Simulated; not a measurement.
# Zn5In6O14: melt and quench

This session takes Zn5In6O14 and sets out to follow a random packing through a hot liquid and a fast quench, and see what structure it leaves.

Method: DFT PBE, scalar-relativistic, plane waves, PAW.

## 1. The structure to begin with

The cell holds 25 atoms (In6O14Zn5): a = 7.045 Å, b = 6.930 Å, c = 6.796 Å, α = 90.74°, β = 91.38°, γ = 91.87°.

It is the last frame of an earlier stage of the same melt, run at 300 K.

The coordinates stand in the first input below.

## 2. Relaxing on a coarse mesh

A cheap relaxation: coarse mesh, no symmetry, loose thresholds.

Contents of input.yaml:

```yaml
crystal:
  lattice:
    - [7.04388, -0.114576, -0.083614]
    - [-0.114576, 6.928956, -0.044966]
    - [-0.083614, -0.044966, 6.795225]
  atoms:
    - { symbol: In, position: [0.2377659195, 0.3387572082, 0.9125288814] }
    - { symbol: In, position: [0.0126397409, 0.2401992299, 0.4175145786] }
    - { symbol: In, position: [0.1761742473, 0.8978228506, 0.7707847167] }
    - { symbol: In, position: [0.8519797156, 0.5326400457, 0.7300652051] }
    - { symbol: In, position: [0.4612138162, 0.5025567637, 0.4430066122] }
    - { symbol: In, position: [0.6316890961, 0.9738291287, 0.6309104328] }
    - { symbol: O, position: [0.7878385954, 0.2429395876, 0.6548993662] }
    - { symbol: O, position: [0.1351097868, 0.1109357535, 0.0767364304] }
    - { symbol: O, position: [0.5964694607, 0.7196177532, 0.2725166864] }
    - { symbol: O, position: [0.4395629179, 0.0280415473, 0.857154623] }
    - { symbol: O, position: [0.2462101745, 0.6721637184, 0.9910180234] }
    - { symbol: O, position: [0.9338075078, 0.4216652863, 0.9927118572] }
    - { symbol: O, position: [0.8745647344, 0.8656797218, 0.8316831139] }
    - { symbol: O, position: [0.4244654538, 0.8363970131, 0.3537938328] }
    - { symbol: O, position: [0.5566229287, 0.635678603, 0.7131233769] }
    - { symbol: O, position: [0.1303688736, 0.9693136538, 0.4780723422] }
    - { symbol: O, position: [0.7748174945, 0.0706539388, 0.2841476489] }
    - { symbol: O, position: [0.9332866822, 0.5902605002, 0.4182066874] }
    - { symbol: O, position: [0.2139576104, 0.4120193215, 0.6040208568] }
    - { symbol: O, position: [0.4617527946, 0.3548156348, 0.1715828233] }
    - { symbol: Zn, position: [0.84177438, 0.1252853906, 0.9877061387] }
    - { symbol: Zn, position: [0.4140285001, 0.0667024278, 0.1614342707] }
    - { symbol: Zn, position: [0.5112051409, 0.6381214126, 0.996651283] }
    - { symbol: Zn, position: [0.0681023155, 0.5921909883, 0.1858022705] }
    - { symbol: Zn, position: [0.8996708682, 0.8520847507, 0.3383912677] }
  symmetry: { detect: false }
basis:
  ecutwfc: 420
kpoints:
  mp_grid: { grid: [1, 1, 1], shift: [0.25, 0.25, 0.25] }
hamiltonian:
  xc: pbe
scf:
  occupations: { method: gaussian, width: 0.1 }
  lower_state_search: "off"
output:
  forces: true
  stress: true
  eigenvalues: true
relax:
  adjacent_minimum: "off"
  f_tol: 0.04
  max_steps: 70
  cell: { stress_tol: 0.3 }
```

Launch:

```console
> dft run input.yaml --threads 2 --pin off --max-ram 5120MiB --backend cpu --events-out ev --progress --plain --runs-dir out
```

Standard output:

```text
Warning: RAYON_NUM_THREADS=2 ignored (pool sized by the plan → 2); use --threads N
Engine: dft, x86_64-unknown-linux-gnu
Pseudopotentials: kind: paw
Pseudopotential: In, paw, valence charge 13, recommended cutoff 420 eV (normal), In.paw
Pseudopotential: O, paw, valence charge 6, recommended cutoff 420 eV (normal), O.paw
Pseudopotential: Zn, paw, valence charge 12, recommended cutoff 420 eV (normal), Zn.paw
Functional definition: PBE
  parameter kappa = 0.804
  parameter beta = 0.06672455060314922
  exchange = pbe_x(kappa = kappa, mu = beta*pi^2/3)
  correlation = pbe_c(beta = beta)
Crystal: 25 atoms, lattice volume = 331.500 Å³
Basis set: ecut = 420 eV, 6501 PW (Γ), exchange–correlation on 96×96×96 points (8 copies of the dense FFT grid, shifted against one another)
Bands: 136, of which v1, the nominal top of the filled ones, is band 111 counted from 1 (110 counted from 0)
Symmetry: 1 space group operations
k-points: 1
Non-local potential: In, projectors of the file, l = 0: 2, l = 1: 2, l = 2: 2, l = 3: 2
Non-local potential: O, projectors of the file, l = 0: 2, l = 1: 2, l = 2: 1
Non-local potential: Zn, projectors of the file, l = 0: 2, l = 1: 2, l = 2: 3, l = 3: 1
PAW form: soft (Blöchl's): semilocal exchange-correlation on the pseudo side does not see the compensation charge
PAW one-centre angular grid: In, 590 points (default); XC on 64 Gauss nodes
PAW one-centre angular grid: O, 110 points (default); XC on 64 Gauss nodes
PAW one-centre angular grid: Zn, 590 points (default); XC on 64 Gauss nodes
Initial density: superposition of atomic densities (neutral atoms: chi_scale 0, normalization atom), corrected by the library's trained network
Initial wavefunctions: pseudopotential atomic-orbital guess
Functional: x = pbe(κ = 0.804, μ = 0.2195149727645171), c = pbe(β = 0.06672455060314922)
SCF iter   1: F=—  HF=-58116.118975 eV  |F-HF|=—  |Δ(HF+E_count)|=         —  Δρ=6.66e-3  dr2=1.30e-1  ethr=1.77e-3  ⟨swp⟩=5.0  Hψ=503  notcnv=0  defer=7
preconditioner: auto → Resta (q_TF=auto, 2.552 Å⁻¹)  ε∞=5.9  [insulator: Δε(μ)=1.072 eV  Ē_g=13.795 eV  σ=0.100 eV  W_gap=1.00  n_scr=84 (ndim 8)  ℏωp=30.4 eV  f_vac=0.040  D(μ)=0.00/eV (n_scr^D=0)  ε∞_Penn≈5.9]
SCF iter   2: F=—  HF=-58116.099550 eV  |F-HF|=—  |Δ(HF+E_count)|=   1.94e-2  Δρ=3.37e-3  dr2=2.54e-2  ethr=5.85e-5  ⟨swp⟩=3.0  Hψ=269  notcnv=0  defer=7
SCF iter   3: F=—  HF=-58116.095731 eV  |F-HF|=—  |Δ(HF+E_count)|=   3.82e-3  Δρ=1.64e-3  dr2=1.15e-2  ethr=1.15e-5  ⟨swp⟩=2.0  Hψ=219  notcnv=0  defer=7
SCF iter   4: F=—  HF=-58116.093922 eV  |F-HF|=—  |Δ(HF+E_count)|=   1.81e-3  Δρ=4.57e-4  dr2=8.87e-4  ethr=5.19e-6  ⟨swp⟩=2.0  Hψ=151  notcnv=0  defer=7
SCF iter   5: F=—  HF=-58116.093917 eV  |F-HF|=—  |Δ(HF+E_count)|=   5.94e-6  Δρ=2.66e-4  dr2=2.34e-4  ethr=4.00e-7  ⟨swp⟩=2.0  Hψ=226  notcnv=0  defer=7
SCF iter   6: F=—  HF=-58116.093946 eV  |F-HF|=—  |Δ(HF+E_count)|=   2.97e-5  Δρ=2.01e-4  dr2=1.27e-4  ethr=1.05e-7  ⟨swp⟩=2.0  Hψ=226  notcnv=0  defer=7
SCF iter   7: F=—  HF=-58116.093950 eV  |F-HF|=—  |Δ(HF+E_count)|=   3.51e-6  Δρ=5.01e-5  dr2=8.29e-6  ethr=5.73e-8  ⟨swp⟩=2.0  Hψ=226  notcnv=0  defer=7
SCF iter   8: F=—  HF=-58116.094105 eV  |F-HF|=—  |Δ(HF+E_count)|=   1.56e-4  Δρ=3.33e-5  dr2=3.73e-6  ethr=3.73e-9  ⟨swp⟩=2.0  Hψ=247  notcnv=0  defer=7
SCF iter   9: F=—  HF=-58116.094106 eV  |F-HF|=—  |Δ(HF+E_count)|=   3.37e-7  Δρ=1.30e-5  dr2=6.56e-7  ethr=1.68e-9  ⟨swp⟩=2.0  Hψ=224  notcnv=0  defer=7
SCF iter  10: F=—  HF=-58116.094106 eV  |F-HF|=—  |Δ(HF+E_count)|=   1.96e-7  Δρ=5.11e-6  dr2=1.18e-7  ethr=2.95e-10  ⟨swp⟩=2.0  Hψ=213  notcnv=0  defer=7
SCF iter  11: F=-58116.094106 eV  HF=-58116.094106 eV  |F-HF|=6.47e-8  |Δ(HF+E_count)|=   8.20e-8  Δρ=5.29e-6  dr2=9.33e-8  ethr=4.50e-11  ⟨swp⟩=11.0  Hψ=636  notcnv=0
SCF 1 converged in 11 iterations: F = -58116.094106 eV  dr2 = 9.33e-8
[... 51 lines left out ...]
  atom  13  O     -0.01433795     0.03870216    -0.02960225
  atom  14  O      0.00058958    -0.03454445    -0.00561560
  atom  15  O     -0.01840332    -0.01105042    -0.04507600
  atom  16  O      0.00103421    -0.05832803     0.08385544
  atom  17  O      0.04717690    -0.02533559     0.04453921
  atom  18  O     -0.00670835    -0.00228130    -0.01720953
  atom  19  O      0.06962299     0.00135029     0.10937291
  atom  20  O     -0.02694653     0.02053168    -0.01449539
  atom  21  Zn    -0.04776831     0.02576536     0.00249182
  atom  22  Zn     0.01051020     0.01952144    -0.03062334
  atom  23  Zn    -0.00657278     0.01067922    -0.00445519
  atom  24  Zn    -0.01482901    -0.02100009     0.03497886
  atom  25  Zn     0.01384826     0.05410152    -0.02044811
  max |Σ_I F_I| component: 4.66e-5 eV/Å
--- Stress (GPa, compression-positive) ---
       -0.326690      -0.014174       0.024207
       -0.014174      -0.419401       0.052624
        0.024207       0.052624      -0.478960
  P = ⅓ Tr σ = -0.4084 GPa (-4.084 kbar)
--- Band table (eV) ---
[... 1 line left out ...]
End of that report.
Error: variable-cell relaxation did not converge after 70 `relax_step` rows, as none of its last 1 fresh-basis SCF(s) at a relaxed cell met both thresholds with a finite energy. The last misses `relax.cell.stress_tol`: largest allowed force component 3.62e-2 eV/Å (`relax.f_tol` 4.00e-2 eV/Å), stress off the target on the free part of the cell 3.42e0 GPa (`relax.cell.stress_tol` 3.00e-1 GPa), F+E_penalty+E_count -58119.90608288 eV. The closest is row 28, whose structure comes with this error. Larger ratio of force or stress to its threshold at each such SCF whose figures are numbers: 11.414. The dense FFT grid had 48×48×48 points at the cell where the steps before the first such SCF started and, at each such SCF in turn, 54×48×48, so 1 of them had another grid than the one listed just before. After the last such SCF `relax.max_steps` ran out. If the threshold ratios fall while the rows' cell is stable, continue in a new run from this error's structure with a larger `relax.max_steps`. Ratios that fall only as the cell collapses won't converge, and for ratios that don't fall see `relax.cell`. Where this run's directory can be resumed (`checkpoint.write`), a resume goes on for up to `relax.max_steps` more
  cell:  # Å, volume = 360.0266 Å³
    - [7.533289392158933, -0.31696658691611135, -0.5066088849722241]
    - [-0.309730556942261, 7.1564487907761745, 0.4178650991440165]
    - [-0.48951432964835595, 0.4027694754160922, 6.7444350029343605]
  atoms:
    - { symbol: In, position: [0.2404878710387051, 0.4000170242321115, 0.8924675386909182] }
    - { symbol: In, position: [-0.033401659505938514, 0.2534529151249643, 0.45392514056151373] }
    - { symbol: In, position: [0.18121185253514918, 0.9187960070808388, 0.7832964620520309] }
    - { symbol: In, position: [0.7580622619021338, 0.5009034901045343, 0.7212464332228442] }
    - { symbol: In, position: [0.45475476534520887, 0.4194258637021661, 0.45378939990826495] }
    - { symbol: In, position: [0.6268868045501544, 0.9230382137551154, 0.6828176072296254] }
    - { symbol: O, position: [0.7924480105666689, 0.18570743452203764, 0.6849980924287276] }
    - { symbol: O, position: [0.1474837304958094, 0.11262120972121714, -0.030651784808604112] }
    - { symbol: O, position: [0.5702957341089342, 0.7393281187210534, 0.3384328027697654] }
    - { symbol: O, position: [0.47749314086490235, -0.013489118629917252, 0.9027401082380091] }
    - { symbol: O, position: [0.22697591886983728, 0.6809366707486332, 0.9985725903178111] }
    - { symbol: O, position: [0.955845228552671, 0.4244616364738015, 0.9579707198826898] }
    - { symbol: O, position: [0.8727796966034532, 0.7889813769785444, 0.6990029266373983] }
    - { symbol: O, position: [0.4788226232953136, 0.9041607258858746, 0.38564973751995696] }
    - { symbol: O, position: [0.5363029287869225, 0.625403221894947, 0.8073202809266602] }
    - { symbol: O, position: [0.11849952673061362, 1.0071699675441006, 0.4817570850599025] }
    - { symbol: O, position: [0.8006741889118002, 0.08209579017031074, 0.235234559412976] }
    - { symbol: O, position: [0.8921439622254204, 0.5595117756451239, 0.3531889398500728] }
    - { symbol: O, position: [0.2093993616278395, 0.4027364125832675, 0.5769647985611969] }
    - { symbol: O, position: [0.4407251146408984, 0.36134158265505595, 0.1502231491074575] }
    - { symbol: Zn, position: [0.9016673609665228, 0.14609122856773485, 0.9867220202956565] }
    - { symbol: Zn, position: [0.5315547865327532, 0.11391816242347733, 0.15488715372214445] }
    - { symbol: Zn, position: [0.49949702668035245, 0.7094453901261463, 1.0569281589182036] }
    - { symbol: Zn, position: [0.03124456814190045, 0.6110712473313764, 0.1458585184833414] }
    - { symbol: Zn, position: [0.9032239511319736, 0.8332458827374828, 0.4011208872114324] }
```

Wall time 9.5 min (2 threads of Intel Xeon at 2.70GHz, shared host); peak memory 0.64 GiB.

Step by step, one in 3:

| step | energy from step 1 (eV/cell) | largest force component (eV/Å) | pressure (GPa) | volume (Å³) |
| --- | --- | --- | --- | --- |
| 1 | 0.0000 | 1.4747 | 4.28 | 331.50 |
| 4 | -2.0292 | 1.6556 | 0.86 | 354.63 |
| 7 | -2.9777 | 0.3445 | 0.15 | 354.79 |
| 10 | -3.1545 | 0.1853 | 0.05 | 355.70 |
| 13 | -3.2158 | 0.0744 | 0.04 | 356.80 |
| 16 | -3.2264 | 0.1150 | 0.06 | 358.23 |
| 19 | -3.2700 | 0.1300 | 0.16 | 359.85 |
| 22 | -3.3364 | 0.1496 | 0.06 | 360.03 |
| 25x | -3.3518 | 0.2647 | -0.06 | 360.47 |
| 28 | -3.8120 | 0.0362 | 1.54 | 360.03 |
| 31 | -3.9546 | 0.1758 | -0.06 | 367.54 |
| 34 | -4.0511 | 0.4231 | -0.08 | 364.44 |
| 37x | -4.1718 | 0.6257 | 0.24 | 356.12 |
| 40 | -4.2822 | 0.1988 | 0.15 | 356.12 |
| 43x | -4.2858 | 0.1268 | 0.14 | 357.84 |
| 46 | -4.2979 | 0.0511 | 0.08 | 357.98 |
| 49 | -4.3009 | 0.2496 | -0.28 | 361.80 |
| 52 | -4.4668 | 0.7600 | -0.71 | 360.48 |
| 55 | -4.7524 | 0.2353 | -0.04 | 358.61 |
| 58 | -5.1161 | 0.1579 | -0.07 | 357.46 |
| 61 | -5.1909 | 0.1287 | 0.05 | 358.52 |
| 64 | -5.2239 | 0.1307 | -0.04 | 357.06 |
| 67 | -5.2644 | 0.1089 | -0.07 | 354.04 |
| 70 | -5.2712 | 0.1573 | 0.11 | 353.58 |

Step 1 is the start. Step 28 repeats the geometry before on a plane-wave basis chosen anew for that cell, so the energy can jump there without any move; the table keeps such jumps. 11 steps were tried and not accepted (marked x). It did not converge within 70 steps.

| input's cell | before | last step | change |
| --- | --- | --- | --- |
| a (Å) | 7.045 | 8.344 | +18.4 % |
| b (Å) | 6.930 | 6.887 | -0.6 % |
| c (Å) | 6.796 | 6.292 | -7.4 % |
| α (°) | 90.74 | 83.26 | -7.48° |
| β (°) | 91.38 | 99.94 | +8.56° |
| γ (°) | 91.87 | 89.76 | -2.11° |
| volume (Å³/atom) | 13.26 | 14.14 | +6.7 % |

Largest move: Zn24, 1.85 Å, apart from the change of the cell.

## 3. The final cell at tighter settings

The relaxation was cut short, so this is its last accepted step.

Contents of input.yaml:

```yaml
crystal:
  lattice:
    - [8.320258, 0.040526, -0.625085]
    - [0.02511, 6.875592, 0.400445]
    - [-0.621705, 0.378072, 6.249848]
  atoms:
    - { symbol: In, position: [0.185997014, 0.3342953909, 0.9674760001] }
    - { symbol: In, position: [0.0332561227, 0.3754820362, 0.4399659739] }
    - { symbol: In, position: [0.1715993863, 0.8811731621, 0.7153500011] }
    - { symbol: In, position: [0.8277134813, 0.5745189949, 0.8347837181] }
    - { symbol: In, position: [0.4786203796, 0.3817326139, 0.5374268375] }
    - { symbol: In, position: [0.5749093379, 0.9831586234, 0.6267812424] }
    - { symbol: O, position: [0.8769720621, 0.3381757584, 0.6703184315] }
    - { symbol: O, position: [0.106721542, 0.0376532154, 0.970057915] }
    - { symbol: O, position: [0.5129564084, 0.6565012631, 0.3222990669] }
    - { symbol: O, position: [0.4245404386, 0.9086137496, 0.8589039743] }
    - { symbol: O, position: [0.1980779795, 0.6476552513, 0.9753065493] }
    - { symbol: O, position: [0.957264865, 0.3869333449, 0.0985008865] }
    - { symbol: O, position: [0.8163728501, 0.859395413, 0.6746865423] }
    - { symbol: O, position: [0.4302316302, 0.8428431502, 0.3501510436] }
    - { symbol: O, position: [0.5816481333, 0.532920823, 0.8106108355] }
    - { symbol: O, position: [0.078577547, 0.0668777891, 0.4341218992] }
    - { symbol: O, position: [0.737403604, 0.9917380372, 0.1045540828] }
    - { symbol: O, position: [0.0554274614, 0.691297506, 0.4323870316] }
    - { symbol: O, position: [0.2577546803, 0.3655139926, 0.6547791833] }
    - { symbol: O, position: [0.4160626267, 0.3006057945, 0.1761598873] }
    - { symbol: Zn, position: [0.8727547041, 0.1239833059, 0.9171885068] }
    - { symbol: Zn, position: [0.5137231091, 0.0658854226, 0.1056309947] }
    - { symbol: Zn, position: [0.4538490371, 0.614461465, 0.0104781558] }
    - { symbol: Zn, position: [0.1743140895, 0.8258357756, 0.2150527926] }
    - { symbol: Zn, position: [0.8783302653, 0.9031203511, 0.3714917741] }
basis:
  ecutwfc: 420
kpoints:
  mp_grid: { grid: [3, 4, 4] }
hamiltonian:
  xc: pbe
scf:
  occupations: { method: gaussian, width: 0.02 }
  n_extra_bands: 12
output:
  forces: true
  stress: true
  eigenvalues: true
  populations: true
  dos:
    method: { smearing: { sigma: 0.1, scheme: gaussian } }
    projected: true
    de: 0.02
```

Launch:

```console
> dft run input.yaml --threads 2 --pin off --max-ram 5120MiB --backend cpu --events-out ev --progress --plain --runs-dir out
```

Standard output, cut to the lines that bear on the results:

```text
Warning: RAYON_NUM_THREADS=2 ignored (pool sized by the plan → 2); use --threads N
scf.n_extra_bands = 12 over 111 filled bands (N_el = 222.0): the run solves 123 bands
[...]
Pseudopotentials: kind: paw
Pseudopotential: In, paw, valence charge 13, recommended cutoff 420 eV (normal), In.paw
Pseudopotential: O, paw, valence charge 6, recommended cutoff 420 eV (normal), O.paw
Pseudopotential: Zn, paw, valence charge 12, recommended cutoff 420 eV (normal), Zn.paw
Functional definition: PBE
[...]
Crystal: 25 atoms, lattice volume = 353.579 Å³
Basis set: ecut = 420 eV, 6901 PW (Γ), exchange–correlation on 120×96×90 points (8 copies of the dense FFT grid, shifted against one another)
Bands: 123, of which v1, the nominal top of the filled ones, is band 111 counted from 1 (110 counted from 0)
Symmetry: 1 space group operations
Space group: P1 (ITA 1), of the structure as read, at distance tolerance 7.1e-5 Å
[...]
  atom   8  O      0.00521886    -0.01556892    -0.01067792
[...]
--- Stress (GPa, compression-positive) ---
        2.277002       0.589294      -0.152827
        0.589295       0.387564      -0.018531
       -0.152827      -0.018531       0.063729
  P = ⅓ Tr σ = 0.9094 GPa (9.094 kbar)
--- Band table (eV; the first three rows and the last of 26) ---
[...]
--- Löwdin populations: 25 sites ---
  site symbol       q [e]
     0     In     11.9786
     1     In     11.8908
     2     In     11.9798
     3     In     11.9284
     4     In     12.1508
     5     In     12.3722
     6      O      6.8563
     7      O      6.9471
     8      O      6.5033
     9      O      6.9165
    10      O      6.9085
    11      O      6.7803
    12      O      6.8534
    13      O      6.5269
    14      O      6.8831
    15      O      6.8845
    16      O      7.1595
    17      O      6.9452
    18      O      6.7692
    19      O      6.9114
    20     Zn     10.5196
    21     Zn     10.5362
    22     Zn     10.5177
    23     Zn     10.5450
    24     Zn     10.5439
  spilling = 0.005369 (of n_electrons = 222.000000)
```

Wall time 95 s (2 threads of Intel Xeon at 2.70GHz, shared host); peak memory 1.3 GiB.

By site:

```
atom  Löwdin electrons
 In1             11.98
 In2             11.89
 In3             11.98
 In4             11.93
 In5             12.15
 In6             12.37
  O7              6.86
  O8              6.95
  O9              6.50
 O10              6.92
 O11              6.91
 O12              6.78
 O13              6.85
 O14              6.53
 O15              6.88
 O16              6.88
 O17              7.16
 O18              6.95
 O19              6.77
 O20              6.91
Zn21             10.52
Zn22             10.54
Zn23             10.52
Zn24             10.54
Zn25             10.54
```

The Löwdin counts miss 1.19 of the 222 electrons, which the atomic orbitals do not span, so they are no charges.

From dos.tsv and pdos.tsv, broadened by 0.1 eV: states an atom by window (eV from the Fermi level), up to where the solved bands end:

```csv
from,to,total,O 2p,Zn 3d,In 5p,In 5s,Zn 4s
-8,-7,0.212,0.124,0.043,0.007,0.026,0.006
-7,-6,1.032,0.314,0.615,0.024,0.049,0.017
-6,-5,1.324,0.240,0.990,0.023,0.034,0.018
-5,-4,0.551,0.305,0.134,0.038,0.027,0.025
-4,-3,0.676,0.495,0.077,0.050,0.012,0.014
-3,-2,0.822,0.679,0.068,0.032,0.006,0.006
-2,-1,0.666,0.579,0.053,0.011,0.004,0.002
-1,0,0.078,0.045,0.002,0.014,0.013,0.001
0,1,0.021,0.006,0.000,0.004,0.006,0.002
1,2,0.119,0.041,0.001,0.020,0.032,0.007
2,3,0.172,0.059,0.001,0.039,0.037,0.012
3,4,0.240,0.074,0.001,0.055,0.064,0.017
```

The projections are the largest ones alone and need not add up to the total; deeper states lie under the table's range.

(Continued in part 2 of 2.)
